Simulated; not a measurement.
# K4C: what a guessed cell relaxes into

The task: take a trial cell of K4C to zero force and stress.

Computed with an electronic-structure code (DFT PBE, scalar-relativistic, plane waves, PAW, unless a step's input says otherwise).

1 further run of the same task is left out (it didn't finish).

## (1) Starting point

The structure is cubic, space group P-43m (No. 215). Conventional cell: a = 6.539 Å, b = 6.539 Å, c = 6.539 Å, α = 90.00°, β = 90.00°, γ = 90.00°. K (site symmetry 3m) is surrounded by 1 C at 2.83 Å. C (site symmetry -43m) is surrounded by 4 K at 2.83 Å.

Coordinates:

```cif
data_structure
_symmetry_space_group_name_H-M 'P-43m'
_symmetry_Int_Tables_number 215
_cell_length_a 6.5386
_cell_length_b 6.5386
_cell_length_c 6.5386
_cell_angle_alpha 90.000
_cell_angle_beta 90.000
_cell_angle_gamma 90.000
_cell_volume 279.54
loop_
_atom_site_label
_atom_site_type_symbol
_atom_site_symmetry_multiplicity
_atom_site_Wyckoff_symbol
_atom_site_fract_x
_atom_site_fract_y
_atom_site_fract_z
_atom_site_occupancy
K1 K 4 e 0.25000 0.25000 0.25000 1
C1 C 1 a 0.00000 0.00000 0.00000 1
```

Recipe of the guess: ordered vacancies on the anion sites of cuprite (P-43m, No. 215). Lengths come from tabulated atomic sizes and are only a guess.

## (2) Probe: one point on a coarse mesh

The input, input.yaml:

```yaml
crystal:
  lattice:
    - [6.53856901, 0.0, 0.0]
    - [0.0, 6.53856901, 0.0]
    - [0.0, 0.0, 6.53856901]
  atoms:
    - { symbol: K, position: [0.25, 0.25, 0.25] }
    - { symbol: K, position: [0.75, 0.75, 0.25] }
    - { symbol: K, position: [0.75, 0.25, 0.75] }
    - { symbol: K, position: [0.25, 0.75, 0.75] }
    - { symbol: C, position: [0.0, 0.0, 0.0] }
basis:
  ecutwfc: 420
kpoints:
  mp_grid: { grid: [4, 4, 4] }
hamiltonian:
  xc: pbe
scf:
  occupations: { method: gaussian, width: 0.1 }
  lower_state_search: "off"
output:
  forces: true
  stress: true
  eigenvalues: true
```

The run is started by

```console
$ dft run input.yaml --threads 1 --pin off --max-ram 2048MiB --backend cpu --events-out ev --progress --plain --runs-dir out
```

The program printed, shortened:

```text
Warning: RAYON_NUM_THREADS=1 ignored (pool sized by the plan → 1); use --threads N
[...]
Pseudopotentials: kind: paw
Pseudopotential: K, paw, valence charge 9, recommended cutoff 420 eV (normal), K.paw
Pseudopotential: C, paw, valence charge 4, recommended cutoff 420 eV (normal), C.paw
Functional definition: PBE
[...]
Crystal: 5 atoms, lattice volume = 279.543 Å³
Basis set: ecut = 420 eV, 5449 PW (Γ), exchange–correlation on 90×90×90 points (8 copies of the dense FFT grid, shifted against one another)
Bands: 25, of which v1, the nominal top of the filled ones, is band 20 counted from 1 (19 counted from 0)
Symmetry: 24 space group operations
Space group: P-43m (ITA 215), of the structure as read, at distance tolerance 6.5e-5 Å
k-points: 10 of 64 (time reversal used)
[...]
SCF iter   1: F=—  HF=-6397.152957 eV  |F-HF|=—  |Δ(HF+E_count)|=         —  Δρ=6.62e-3  dr2=5.75e-1  ethr=1.77e-3  ⟨swp⟩=7.0  Hψ=1290  notcnv=0
[...]
SCF iter   8: F=-6397.117874 eV  HF=-6397.117874 eV  |F-HF|=1.29e-8  |Δ(HF+E_count)|=   1.24e-7  Δρ=1.40e-6  dr2=8.13e-9  ethr=2.50e-10  ⟨swp⟩=6.6  Hψ=1016  notcnv=0
[...]
SCF converged after 8 iterations
Free energy (F): -6397.117874 eV
[...]
E sigma→0 (E₀):  -6397.101418 eV
Entropy (-TS):   -0.032912 eV (-6.582 meV/atom)
Fermi energy:    1.782010 eV
[...]
--- Forces (eV/Å), atoms counted from 1 ---
  atom   1  K     -0.17050649    -0.17050649    -0.17050649
  atom   2  K      0.17050649     0.17050649    -0.17050649
  atom   3  K      0.17050649    -0.17050649     0.17050649
  atom   4  K     -0.17050649     0.17050649     0.17050649
  atom   5  C     -0.00000000     0.00000000     0.00000000
[...]
--- Stress (GPa, compression-positive) ---
       -0.544504       0.000000       0.000000
        0.000000      -0.544504      -0.000000
       -0.000000      -0.000000      -0.544504
  P = ⅓ Tr σ = -0.5445 GPa (-5.445 kbar)
--- Band table (eV; the first three rows and the last of 10) ---
  k-point 0: bands = ["-29.6698", "-29.6631", "-29.6631", "-29.6631", "-13.2413", "-13.2413", "-13.1945", "-13.1945", "-13.1945", "-13.1776", "-13.1776", "-13.1776", "-13.1683", "-13.0743", "-13.0743", "-13.0743", "-5.9471", "0.4461", "1.6159", "1.6159", "1.6159", "3.7269", "3.7269", [...]
[...]
```

It took 4.9 s on 1 thread of Intel Xeon Platinum 8259CL at 2.50GHz (Skylake/Cascade Lake), shared host; peak memory 0.52 GiB.

Read-out: pressure -0.5 GPa, largest force 0.30 eV/Å, gap on this mesh none (metal). The relaxation goes to the converged mesh at once.

## (3) Spin check on a coarse mesh

Changes to input.yaml since step 2:

```diff
@@ -10,3 +10,3 @@
     - { symbol: K, position: [0.25, 0.75, 0.75] }
-    - { symbol: C, position: [0.0, 0.0, 0.0] }
+    - { symbol: C, position: [0.0, 0.0, 0.0], spin: 1.0 }
 basis:
@@ -24 +24,4 @@
   eigenvalues: true
+  populations: true
+magnetization:
+  spin_polarized: true
```

The run is started by

```console
$ dft run input.yaml --threads 1 --pin off --max-ram 2048MiB --backend cpu --events-out ev --progress --plain --runs-dir out
```

The program printed, shortened:

```text
[...]
SCF converged after 14 iterations
Magnetization: 1.9437 μB (20.9718 up, 19.0282 down)
Absolute magnetization: 2.7666 μB (∫|ρ↑−ρ↓|, with the PAW one-centre terms)
Spin contamination: 0.4330 ħ² per cell (⟨S²⟩ above its minimum at these occupations)
Per-site moments (μB) at R_I (Å): [(0.012591937944367094, 1.1679044163306438), (0.012591937944367361, 1.1679044163306438), (0.012591937944367115, 1.1679044163306438), (0.012591937944367252, 1.1679044163306438), (1.6961878723594275, 1.1679044163306438)]
Free energy (F): -6397.492257 eV
[...]
E sigma→0 (E₀):  -6397.483469 eV
Entropy (-TS):   -0.017576 eV (-3.515 meV/atom)
Fermi energy:    1.963191 eV
[...]
--- Forces (eV/Å), atoms counted from 1 ---
  atom   1  K     -0.07524648    -0.07524648    -0.07524648
  atom   2  K      0.07524648     0.07524648    -0.07524648
  atom   3  K      0.07524648    -0.07524648     0.07524648
  atom   4  K     -0.07524648     0.07524648     0.07524648
  atom   5  C     -0.00000000     0.00000000     0.00000000
[...]
--- Stress (GPa, compression-positive) ---
        0.024391       0.000000      -0.000000
        0.000000       0.024391      -0.000000
       -0.000000      -0.000000       0.024391
  P = ⅓ Tr σ = 0.0244 GPa (0.244 kbar)
--- Band table (eV; the first three rows and the last of 20) ---
  k-point 0 ↑: bands = ["-29.6883", "-29.6814", "-29.6814", "-29.6814", "-13.2493", "-13.2493", "-13.2233", "-13.2030", "-13.2030", "-13.2030", "-13.1884", "-13.1884", "-13.1884", "-13.1090", "-13.1090", "-13.1090", "-7.3335", "0.5294", "0.5461", "0.5461", "0.5461", "3.8633", "3.8633", [...]
--- Löwdin populations: 5 sites ---
  site symbol       q [e]    m [muB]
     0      K      8.6953    -0.1041
     1      K      8.6953    -0.1041
     2      K      8.6953    -0.1041
     3      K      8.6953    -0.1041
     4      C      4.9771     2.3145
  spilling = 0.006046 (of n_electrons = 40.000000)
```

Run time: 16 s. Hardware: 1 thread of Intel Xeon Platinum 8259CL at 2.50GHz (Skylake/Cascade Lake), shared host; peak memory 0.56 GiB.

By site:

```tsv
atom	moment in the atom's sphere (μB)	Löwdin electrons
K1	0.01	8.70
K2	0.01	8.70
K3	0.01	8.70
K4	0.01	8.70
C5	1.70	4.98
```

The Löwdin counts miss 0.24 of the 40 electrons, which the atomic orbitals do not span, so they are no charges.

The same cell is solved with trial moments on C. The largest site moment that stays is 1.70 μB and the cell's total 1.94 μB. The workflow keeps spin only above 0.25 μB on a site, so spin is kept from here on.

## (4) Relaxation on the finer mesh

The input, input.yaml:

```yaml
crystal:
  lattice:
    - [6.53856901, 0.0, 0.0]
    - [0.0, 6.53856901, 0.0]
    - [0.0, 0.0, 6.53856901]
  atoms:
    - { symbol: K, position: [0.25, 0.25, 0.25] }
    - { symbol: K, position: [0.75, 0.75, 0.25] }
    - { symbol: K, position: [0.75, 0.25, 0.75] }
    - { symbol: K, position: [0.25, 0.75, 0.75] }
    - { symbol: C, position: [0.0, 0.0, 0.0], spin: 1.87 }
basis:
  ecutwfc: 420
kpoints:
  mp_grid: { grid: [6, 6, 6] }
hamiltonian:
  xc: pbe
scf:
  occupations: { method: gaussian, width: 0.1 }
output:
  forces: true
  stress: true
  eigenvalues: true
  populations: true
  write_density: true
  write_potential: true
  elf: true
  volumetric_format: npy
magnetization:
  spin_polarized: true
relax:
  adjacent_minimum: "off"
  f_tol: 0.01
  max_steps: 80
  cell: { stress_tol: 0.05 }
```

The run is started by

```console
$ dft run input.yaml --threads 1 --pin off --max-ram 2048MiB --backend cpu --events-out ev --progress --plain --runs-dir out
```

The program printed, shortened:

```text
Warning: RAYON_NUM_THREADS=1 ignored (pool sized by the plan → 1); use --threads N
[...]
[... 4 set-up lines as earlier in the session ...]
[...]
Crystal: 5 atoms, lattice volume = 279.543 Å³
Basis set: ecut = 420 eV, 5449 PW (Γ), exchange–correlation on 90×90×90 points (8 copies of the dense FFT grid, shifted against one another)
Bands: 26, of which v1, the nominal top of the filled ones, is band 20 counted from 1 (19 counted from 0)
[... 2 set-up lines as earlier in the session ...]
Magnetic group: BNS 215.70 (UNI 1572), of the structure as read, at distance tolerance 6.5e-5 Å
k-points: 20 of 216 (time reversal used)
[...]
  cell:  # Å, volume = 291.8151 Å³
    - [6.632887131700068, 8.024708101613484e-35, 9.950638046000717e-34]
    - [-1.1234591342258877e-34, 6.632887131700068, -3.659266894335748e-33]
    - [9.950638046000719e-34, -3.530871564709932e-33, 6.632887131700068]
  atoms:
    - { symbol: K, position: [0.2419634014757266, 0.2419634014757266, 0.2419634014757266] }
    - { symbol: K, position: [0.7580365985242734, 0.7580365985242734, 0.2419634014757266] }
    - { symbol: K, position: [0.7580365985242734, 0.2419634014757266, 0.7580365985242734] }
    - { symbol: K, position: [0.2419634014757266, 0.7580365985242734, 0.7580365985242734] }
    - { symbol: C, position: [6.897963500334298e-19, 8.489801231180681e-19, 0.0] }
--- Löwdin populations: 5 sites ---
  site symbol       q [e]    m [muB]
     0      K      8.6879    -0.0908
     1      K      8.6879    -0.0908
     2      K      8.6879    -0.0908
     3      K      8.6879    -0.0908
     4      C      5.0036     2.3049
  spilling = 0.006124 (of n_electrons = 40.000000)
```

Wall time 1.8 min (1 thread of Intel Xeon Platinum 8259CL at 2.50GHz (Skylake/Cascade Lake), shared host); peak memory 0.69 GiB.

Relaxation path:

| step | E - E(step 1) (eV/cell) | largest force component (eV/Å) | pressure (GPa) | volume (Å³) |
| --- | --- | --- | --- | --- |
| 1 | 0.0000 | 0.0753 | 0.03 | 279.54 |
| 2 | -0.0232 | 0.0023 | 0.04 | 289.70 |
| 3 | -0.0234 | 0.0020 | 0.02 | 291.82 |
| 4 | -0.0249 | 0.0020 | 0.03 | 291.82 |

Step 1 is the start. Step 4 repeats the geometry before it on a plane-wave basis chosen anew for that cell, so its energy need not be comparable with the rows above.

|  | before | after | change |
| --- | --- | --- | --- |
| a (Å) | 6.539 | 6.633 | +1.4 % |
| b (Å) | 6.539 | 6.633 | +1.4 % |
| c (Å) | 6.539 | 6.633 | +1.4 % |
| volume (Å³/atom) | 55.91 | 58.36 | +4.4 % |
| shortest distance (Å) | 2.831 | 2.780 | -1.8 % |
| space group (0.01 Å) | P-43m | P-43m | same |

The run keeps the 24 symmetry operations of the start, so it could not have lowered the symmetry.

Per atom:

```tsv
atom	moment in the atom's sphere (μB)	Löwdin electrons
K1	0.02	8.69
K2	0.02	8.69
K3	0.02	8.69
K4	0.02	8.69
C5	1.67	5.00
```

The Löwdin counts miss 0.24 of the 40 electrons, which the atomic orbitals do not span, so they are no charges.

Density in a lattice plane of the grid's cell (edges 6.63 and 6.63 Å, at 0.242 of the third edge), which holds K.

Ten even steps from ' ' (0.01 e/Å³) to '@' (4.19 e/Å³):
```
                                                
                                  ......        
                                ::==++==::..    
                              ..==%%@@@@**::    
                              ..++@@@@@@##::    
                              ..--##%%%%++::    
                                ..::----..      
                                                
                                                
                                                
                                                
                                                
        ..----::..                              
      ::++%%%%##--..                            
      ::##@@@@@@++..                            
      ::**@@@@%%==..                            
      ..::==++==::                              
          ......                                
                                                
                                                
```
Columns run along the first of these edges and rows up along the second, over one cell in 24 and 20 even steps from the bottom left corner. Atoms in the plane (fractional): K at (0.24, 0.24), K at (0.76, 0.76).

ELF in the same plane.

Ten even steps from '0' (0.02) to '9' (0.88):
```
343210000012100012210002
123211111221000257875200
012211122320002699999720
001111223320004899899951
000112233320015998689961
000122334420004899999951
001233345531001589999730
012222334442000146765200
112110011233200001110000
110000000012321000000001
100001110000233211001121
000256764100024443322221
003799998510013554333210
015999999840002443322100
016998689951002333221100
015999899840002332211110
002799999620002322111221
100257875200012211111232
320001221000121000001234
442000000001110000000024
```
Columns run along the first of these edges and rows up along the second, over one cell in 24 and 20 even steps from the bottom left corner. Atoms in the plane (fractional): K at (0.24, 0.24), K at (0.76, 0.76).

Both are smooth fields of the valence electrons: close to the nuclei they are not physical.

Spin density (up less down) in a lattice plane of the grid's cell (edges 6.63 and 6.63 Å, at 0.242 of the third edge), which holds K.

Ten even steps from '0' (0.00 e/Å³) to '9' (0.02 e/Å³):
```
987542110000000001123578
765432110000000011112356
444321110000000112221234
222211110000011112342122
111111111111111233233211
111000111111111245312111
000000111111111223211100
000000111112221111111000
000000111122222111110000
000000111122222111100000
000001111122222111100000
000011111112221111100000
000111232211111111100000
111121354211111111100011
111233233211111111111111
222124321111000001111222
443212221100000001112344
765321111000000001123456
987532110000000001124578
997542110000000001124579
```
Columns run along the first of these edges and rows up along the second, over one cell in 24 and 20 even steps from the bottom left corner. Atoms in the plane (fractional): K at (0.24, 0.24), K at (0.76, 0.76).

Outside the cores ELF peaks at 0.87 in the shell around C, 0.8 Å from C.

## (5) Summary of results

| quantity | value |
| --- | --- |
| symmetry at the end (tolerance 0.05 Å) | space group P-43m (No. 215) |
| conventional cell | a = 6.633 Å, b = 6.633 Å, c = 6.633 Å, α = 90.00°, β = 90.00°, γ = 90.00° |
| volume | 58.36 Å³/atom |
| energy over the elements | +0.91 eV/atom |
| gap on the mesh | none (metal) |
| total moment | 1.99 μB/cell |

The space group P-43m (No. 215) is kept, and the volume per atom grows by 4.4 % from the first guess. With a positive formation energy it can't be a ground state. No finished test with a distortion of lower symmetry is shown, so the end may be a saddle point. Other magnetic orders were not searched.
